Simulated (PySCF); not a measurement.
# C₆H₁₉NSi₂: NMR shifts at several levels of theory

How much do the NMR shifts of C₆H₁₉NSi₂ (`C[Si](C)(C)N[Si](C)(C)C`) depend on the level of theory, and what does each level cost?

Computed with PySCF 2.14.0, with density-fitted response routines of our own, on a single molecule in the gas phase. Atoms count from 0, in the outputs and in this text.

## (1) The starting structure

28 atoms, charge 0, multiplicity 1; geometry from: GFN2-xTB.

Bonds of the start (Å): C0–Si1 1.91, Si1–C2 1.90, Si1–C3 1.91, Si1–N4 1.74, N4–Si5 1.74, Si5–C6 1.90, Si5–C7 1.91, Si5–C8 1.91, C0–H9 1.09, C0–H10 1.08, C0–H11 1.09, C2–H12 1.09, C2–H13 1.08, C2–H14 1.09, C3–H15 1.09, C3–H16 1.09, C3–H17 1.09, N4–H18 1.01, C6–H19 1.09, C6–H20 1.09, C6–H21 1.09, C7–H22 1.08, C7–H23 1.09, C7–H24 1.09, C8–H25 1.09, C8–H26 1.09, C8–H27 1.08.

## (2) Geometry optimisation at PBE0-D3(BJ)/def2-SVP

What the job is given:

```
{"job": {"xc": "PBE0", "basis": "def2-SVP", "d3": "d3bj", "grid": 1, "kind": "geom"}, "charge": 0, "multiplicity": 1}
C     -2.632660     0.758700     1.636840
Si    -1.576680     0.059650     0.212580
C     -1.734020     1.141850    -1.345110
C     -2.155970    -1.711310    -0.203660
N      0.074770     0.076710     0.768350
Si     1.588820    -0.048470    -0.086260
C      1.530670    -1.516570    -1.298770
C      2.924020    -0.325120     1.244810
C      1.970100     1.556370    -1.046130
H     -2.563360     0.135980     2.523330
H     -3.679710     0.810270     1.357670
H     -2.317280     1.759990     1.912040
H     -1.163020     0.721290    -2.166300
H     -1.364480     2.146260    -1.167400
H     -2.766450     1.221530    -1.670950
H     -1.582430    -2.126830    -1.025770
H     -2.038320    -2.377810     0.645370
H     -3.202750    -1.729300    -0.492200
H      0.172190     0.138130     1.768750
H      1.288070    -2.441090    -0.784670
H      2.481750    -1.658300    -1.802700
H      0.775530    -1.358210    -2.061800
H      3.907700    -0.424180     0.798410
H      2.965340     0.506870     1.940720
H      2.733330    -1.225670     1.819620
H      2.977180     1.548330    -1.452400
H      1.881740     2.427470    -0.404150
H      1.284040     1.692770    -1.875280
```

The log of the run:

```text
step   0  E = -872.96429563  max force = 0.017356
step   1  E = -872.96907096  max force = 0.001271
step   2  E = -872.96913700  max force = 0.000454
step   3  E = -872.96925958  max force = 0.000857
step   4  E = -872.96933598  max force = 0.000639
step   5  E = -872.96936135  max force = 0.000403
step   6  E = -872.96937674  max force = 0.000413
step   7  E = -872.96938500  max force = 0.000391
optimisation converged
```

It took 2.9 min on 8 threads of Arm Neoverse V2, shared host.

Relaxation path:

```tsv
step	energy from step 0 (eV)	largest force component (eV/Å)
0	0.0000	0.8925
1	-0.1299	0.0654
2	-0.1317	0.0233
3	-0.1351	0.0441
4	-0.1372	0.0329
5	-0.1378	0.0207
6	-0.1383	0.0212
7	-0.1385	0.0201
```

Distances of close pairs at the start and the end, largest changes first:

```tsv
bond	before (Å)	after (Å)	change (Å)
Si1–C3	1.909	1.883	-0.026
Si5–C8	1.908	1.883	-0.026
C0–Si1	1.906	1.881	-0.025
Si5–C7	1.906	1.881	-0.025
Si5–C6	1.905	1.882	-0.023
Si1–C2	1.903	1.881	-0.022
C7–H22	1.085	1.102	+0.017
C0–H10	1.085	1.102	+0.017
```

The end geometry stands in the next job.

```tsv
at the end point	value
point group (found at 0.08 Å tolerance)	C1
rotational constants (GHz, main isotopes)	1.615, 0.663, 0.659
dipole moment (D)	0.50
```

## (3) Nuclear shieldings: PBE0/pcSseg-1

What the job is given:

```
{"job": {"kind": "nmr", "xc": "PBE0", "basis": "pcSseg-1", "pop": false}, "charge": 0, "multiplicity": 1}
C     -2.653222     0.829868     1.552226
Si    -1.577654     0.024400     0.236459
C     -1.732658     0.961102    -1.387389
C     -2.147704    -1.750902    -0.026766
N      0.078144     0.091703     0.791467
Si     1.589312    -0.002990    -0.082690
C      1.485664    -1.338231    -1.404473
C      2.931088    -0.435843     1.162041
C      2.014202     1.632829    -0.911822
H     -2.578685     0.293439     2.512244
H     -3.713033     0.822705     1.251228
H     -2.353715     1.876144     1.721311
H     -1.112943     0.511652    -2.179307
H     -1.420598     2.010042    -1.265695
H     -2.776247     0.952919    -1.740619
H     -1.536973    -2.246311    -0.798161
H     -2.049322    -2.333380     0.903111
H     -3.201254    -1.795652    -0.347491
H      0.182462     0.158434     1.799885
H      1.262320    -2.318247    -0.954623
H      2.439193    -1.420857    -1.950502
H      0.699952    -1.118039    -2.144409
H      3.912098    -0.515154     0.666961
H      3.016292     0.337043     1.943187
H      2.720833    -1.398528     1.654257
H      2.997845     1.588312    -1.407101
H      2.039205     2.449904    -0.173593
H      1.263517     1.892948    -1.674797
```

Method: GIAO PBE0/pcSseg-1 NMR shielding, non-relativistic, gas phase.

The log of the run:

```text
coarse grid: 22608 points
cycle   1  E = -873.0762736013  dE =  3.032e-01  |g| = 7.965e-01  |ddm| = 4.549e+00
cycle   2  E = -873.0276723770  dE =  4.860e-02  |g| = 9.143e-01  |ddm| = 1.454e+00
cycle   3  E = -873.2307656133  dE = -2.031e-01  |g| = 9.218e-02  |ddm| = 8.749e-01
cycle   4  E = -873.2324916445  dE = -1.726e-03  |g| = 2.868e-02  |ddm| = 1.096e-01
cycle   5  E = -873.2326746842  dE = -1.830e-04  |g| = 4.581e-03  |ddm| = 2.572e-02
cycle   6  E = -873.2326795538  dE = -4.870e-06  |g| = 6.533e-04  |ddm| = 6.293e-03
final grid: 204160 points
cycle   7  E = -873.2808440758  dE = -4.771e-05  |g| = 1.033e-02  |ddm| = 3.611e-02
cycle   8  E = -873.2808369039  dE =  7.172e-06  |g| = 1.179e-02  |ddm| = 1.828e-02
cycle   9  E = -873.2808709108  dE = -3.401e-05  |g| = 6.735e-04  |ddm| = 9.593e-03
cycle  10  E = -873.2808709843  dE = -7.357e-08  |g| = 3.244e-04  |ddm| = 8.667e-04
cycle  11  E = -873.2808710068  dE = -2.248e-08  |g| = 3.124e-05  |ddm| = 2.928e-04
cycle  12  E = -873.2808710070  dE = -1.787e-10  |g| = 1.084e-05  |ddm| = 5.095e-05
converged SCF energy = -873.2808710070

GIAO shielding tensors (ppm)
atom      isotropic    diamagn.    paramagn.     s11        s22        s33       span
  0 C      182.975     256.085     -73.110    174.762    182.914    191.249     16.487
  1 Si     347.990     883.722    -535.731    329.722    345.606    368.643     38.921
  2 C      182.310     258.710     -76.400    175.778    183.669    187.483     11.706
  3 C      180.040     257.520     -77.480    172.058    179.455    188.608     16.550
  4 N      227.263     332.118    -104.854    206.122    227.384    248.284     42.162
  5 Si     348.044     883.725    -535.680    327.887    348.142    368.105     40.218
  6 C      181.834     258.680     -76.846    174.954    182.935    187.614     12.661
  7 C      183.238     256.147     -72.910    174.751    183.529    191.432     16.681
  8 C      180.152     257.568     -77.416    171.878    179.984    188.594     16.716
  9 H       31.245      31.558      -0.313     27.194     29.020     37.522     10.328
 10 H       31.344      29.565       1.779     26.996     28.522     38.514     11.518
 11 H       31.183      32.132      -0.948     26.888     29.216     37.447     10.559
 12 H       30.932      35.601      -4.669     26.763     30.264     35.768      9.005
 13 H       31.103      34.123      -3.020     27.246     29.252     36.811      9.565
 14 H       31.314      31.085       0.229     26.946     28.347     38.648     11.702
 15 H       31.040      34.673      -3.633     26.365     30.639     36.117      9.751
 16 H       31.221      32.540      -1.320     27.833     28.500     37.329      9.497
 17 H       31.393      30.532       0.861     27.176     28.385     38.619     11.442
 18 H       31.552      37.660      -6.109     22.646     31.369     40.640     17.994
 19 H       31.126      33.974      -2.848     27.381     29.121     36.876      9.496
 20 H       31.318      31.082       0.236     26.975     28.352     38.629     11.655
 21 H       30.931      35.567      -4.636     26.757     30.325     35.713      8.956
 22 H       31.343      29.584       1.759     26.981     28.518     38.530     11.548
 23 H       31.226      31.588      -0.361     27.156     28.984     37.539     10.383
 24 H       31.200      32.136      -0.935     26.919     29.217     37.465     10.546
 25 H       31.400      30.565       0.835     27.157     28.418     38.626     11.469
 26 H       31.208      32.655      -1.447     27.792     28.492     37.341      9.550
 27 H       31.009      34.722      -3.713     26.349     30.661     36.017      9.668
```

Run time: 53 s. Hardware: 8 threads of Arm Neoverse V2, shared host.

The references, computed at this level on geometries of the same kind, shield at (ppm): 1H TMS 31.27, 13C TMS 184.4, 29Si TMS 352.0, 15N NH3 265.7. Their shielding less the atom's gives the shift. The references are single molecules in the gas phase, so shifts against H2O, NH3, PH3, H3PO4 or CFCl3 are not on the usual liquid scales and can be off by tens of ppm. Atoms listed in one row are averaged.

```tsv
atoms	environment	σ (ppm)	δ (ppm)	δ scaled to CDCl3
C0, C2, C3, C6, C7, C8	methyl carbon bonded to Si	181.8	2.6	2.1
H9, H10, H11, H12, H13 and 13 more	hydrogen on a methyl carbon bonded to Si	31.20	0.07	0.28
H18	hydrogen on a nitrogen bonded to 2 Si	31.55	-0.28	–
Si1, Si5	silicon bonded to 3 C, N	348.0	4.0	–
N4	nitrogen bonded to 2 Si, H	227.3	38.4	–
```

The scaled column applies a straight-line fit of computed shieldings to shifts measured in CDCl3 (root-mean-square error 0.21 ppm for H, 2.0 ppm for C).

## (4) NMR shieldings: PBE/pcSseg-1

The job, as its differences from that of step 3:

```diff
@@ -1,2 +1,2 @@
-{"job": {"kind": "nmr", "xc": "PBE0", "basis": "pcSseg-1", "pop": false}, "charge": 0, "multiplicity": 1}
+{"job": {"kind": "nmr", "xc": "PBE", "basis": "pcSseg-1", "pop": false}, "charge": 0, "multiplicity": 1}
 C     -2.653222     0.829868     1.552226
```

Level: GIAO PBE/pcSseg-1 NMR shielding, non-relativistic, gas phase.

The log of the run:

```text
coarse grid: 22608 points
cycle   1  E = -872.7802324251  dE =  2.415e-01  |g| = 1.133e+00  |ddm| = 4.674e+00
cycle   2  E = -872.2933712737  dE =  4.869e-01  |g| = 1.748e+00  |ddm| = 2.837e+00
cycle   3  E = -873.0933631658  dE = -8.000e-01  |g| = 1.978e-01  |ddm| = 2.060e+00
cycle   4  E = -873.1019230824  dE = -8.560e-03  |g| = 5.796e-02  |ddm| = 2.581e-01
cycle   5  E = -873.1026275588  dE = -7.045e-04  |g| = 1.661e-02  |ddm| = 5.987e-02
cycle   6  E = -873.1027045891  dE = -7.703e-05  |g| = 1.657e-03  |ddm| = 2.280e-02
cycle   7  E = -873.1027051426  dE = -5.535e-07  |g| = 7.124e-04  |ddm| = 2.700e-03
final grid: 204160 points
cycle   8  E = -873.1687753762  dE = -3.942e-05  |g| = 1.829e-02  |ddm| = 5.081e-02
cycle   9  E = -873.1686537808  dE =  1.216e-04  |g| = 2.868e-02  |ddm| = 4.026e-02
cycle  10  E = -873.1688579452  dE = -2.042e-04  |g| = 2.053e-03  |ddm| = 2.573e-02
cycle  11  E = -873.1688587405  dE = -7.953e-07  |g| = 6.704e-04  |ddm| = 2.517e-03
cycle  12  E = -873.1688588354  dE = -9.488e-08  |g| = 4.089e-05  |ddm| = 6.327e-04
cycle  13  E = -873.1688588357  dE = -3.301e-10  |g| = 2.213e-05  |ddm| = 7.289e-05
converged SCF energy = -873.1688588357

GIAO shielding tensors (ppm)
atom      isotropic    diamagn.    paramagn.     s11        s22        s33       span
  0 C      178.564     254.997     -76.433    169.682    178.066    187.942     18.260
  1 Si     330.805     884.891    -554.087    311.531    327.900    352.983     41.452
  2 C      177.824     257.595     -79.770    170.904    178.861    183.708     12.804
  3 C      175.555     256.422     -80.866    167.193    174.504    184.969     17.776
  4 N      219.319     330.196    -110.876    196.683    218.729    242.547     45.864
  5 Si     330.857     884.897    -554.040    309.583    330.569    352.419     42.836
  6 C      177.342     257.580     -80.238    170.064    178.117    183.845     13.781
  7 C      178.824     255.063     -76.240    169.590    178.724    188.157     18.567
  8 C      175.649     256.484     -80.835    166.980    175.032    184.935     17.955
  9 H       31.177      31.484      -0.308     27.354     29.055     37.121      9.768
 10 H       31.265      29.561       1.704     27.114     28.565     38.116     11.003
 11 H       31.119      32.045      -0.926     27.059     29.230     37.066     10.007
 12 H       30.804      35.449      -4.645     26.832     30.278     35.300      8.468
 13 H       31.025      34.000      -2.975     27.318     29.353     36.405      9.087
 14 H       31.235      31.029       0.207     27.078     28.418     38.210     11.132
 15 H       30.958      34.535      -3.576     26.527     30.670     35.679      9.152
 16 H       31.156      32.446      -1.290     28.012     28.533     36.924      8.912
 17 H       31.280      30.499       0.781     27.232     28.402     38.206     10.974
 18 H       31.423      37.484      -6.061     22.902     31.474     39.892     16.989
 19 H       31.050      33.855      -2.805     27.456     29.224     36.469      9.013
 20 H       31.235      31.029       0.206     27.094     28.416     38.195     11.101
 21 H       30.803      35.418      -4.615     26.830     30.341     35.239      8.409
 22 H       31.267      29.582       1.685     27.104     28.564     38.132     11.028
 23 H       31.156      31.515      -0.359     27.313     29.017     37.137      9.824
 24 H       31.132      32.052      -0.919     27.084     29.234     37.080      9.996
 25 H       31.290      30.534       0.756     27.219     28.439     38.210     10.991
 26 H       31.144      32.564      -1.419     27.960     28.535     36.938      8.978
 27 H       30.923      34.586      -3.663     26.503     30.693     35.574      9.071
```

It took 35 s on 8 threads of Arm Neoverse V2, shared host.

In short: δ C0 2.7, Si1 3.8, N4 45.7, H9 0.08, H18 -0.23 ppm (means over like atoms).

[end of part 1 of 2]
